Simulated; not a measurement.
# TaBeB: the cost of one run

Program: an electronic-structure code. Level of theory: DFT PBE, scalar-relativistic, plane waves, PAW. These are calculated values, not measurements.

### Step 1. Starting point

Symmetry: Pmm2, No. 25, orthorhombic system. The conventional cell has a = 3.246 Å, b = 3.250 Å, c = 30.320 Å, α = 90.00°, β = 90.00°, γ = 90.00°. Ta (site symmetry mm2) has 4 Be at 2.48 Å and 2 B at 2.48 Å as nearest neighbours. Be (site symmetry mm2) has 2 B at 1.88 Å as nearest neighbours. B (site symmetry mm2) has 3 Be at 1.88 Å and 6 Ta at 2.48 Å as nearest neighbours. Ta (site symmetry mm2) is surrounded by 6 B at 2.48 Å and 6 Be at 2.48 Å. Be (site symmetry mm2) is surrounded by 3 B at 1.88 Å. Only part of the 12 independent sites is listed.

As a file:

```
Ta Be B
1.0
     3.24610    0.00000    0.00000
     0.00000    3.24990    0.00000
     0.00000    0.00000   30.31983
Ta Be B
4 4 4
Direct
  0.00000 0.50000 0.32982
  0.00000 0.00000 0.42264
  0.00000 0.50000 0.51547
  0.00000 0.00000 0.60830
  0.50000 0.00000 0.36076
  0.50000 0.50000 0.45359
  0.50000 0.00000 0.54641
  0.50000 0.50000 0.63924
  0.50000 0.50000 0.39170
  0.50000 0.00000 0.48453
  0.50000 0.50000 0.57736
  0.50000 0.00000 0.67018
```

Slab cut from the bulk at the bulk's listed lattice constants, lower half held.

### Step 2. Relaxing the atoms

input.yaml reads:

```yaml
crystal:
  lattice:
    - [3.24610302, 0.0, 0.0]
    - [0.0, 3.2499042, 0.0]
    - [0.0, 0.0, 30.3198316966]
  atoms:
    - { symbol: Ta, position: [0.0, 0.50000001, 0.3298171342] }
    - { symbol: Be, position: [0.5, 0.0, 0.3607594684] }
    - { symbol: B, position: [0.5, 0.5, 0.3917018118] }
    - { symbol: Ta, position: [0.0, 1.0e-08, 0.422644146] }
    - { symbol: Be, position: [0.5, 0.5, 0.4535864895] }
    - { symbol: B, position: [0.5, 0.0, 0.4845288329] }
    - { symbol: Ta, position: [0.0, 0.50000001, 0.5154711671] }
    - { symbol: Be, position: [0.5, 0.0, 0.5464135105] }
    - { symbol: B, position: [0.5, 0.5, 0.577355854] }
    - { symbol: Ta, position: [0.0, 1.0e-08, 0.6082981882] }
    - { symbol: Be, position: [0.5, 0.5, 0.6392405316] }
    - { symbol: B, position: [0.5, 0.0, 0.6701828658] }
basis:
  ecutwfc: 420.0
  fft_grid_basis: typed
kpoints:
  mp_grid: { grid: [8, 8, 1] }
hamiltonian:
  xc: pbe
  pseudopotentials: { kind: paw }
scf:
  occupations: { method: gaussian, width: 0.1 }
output:
  forces: true
  eigenvalues: true
efield:
  axis: 3
  dipole_correction: true
  ramp_width: 0.04
relax:
  adjacent_minimum: "off"
  f_tol: 0.04
  max_steps: 40
  constraints: [{ sites: [0, 1, 2, 3, 4, 5] }]
```

On the command line:

```
$ dft run input.yaml --threads 1 --pin off --max-ram 2211MiB --backend cpu --events-out ev --progress --plain --runs-dir out
```

Q: Estimate wall time and peak memory on 1 thread of Arm Neoverse N1, shared host.

About 9.3 min, with a peak of 0.63 GiB.
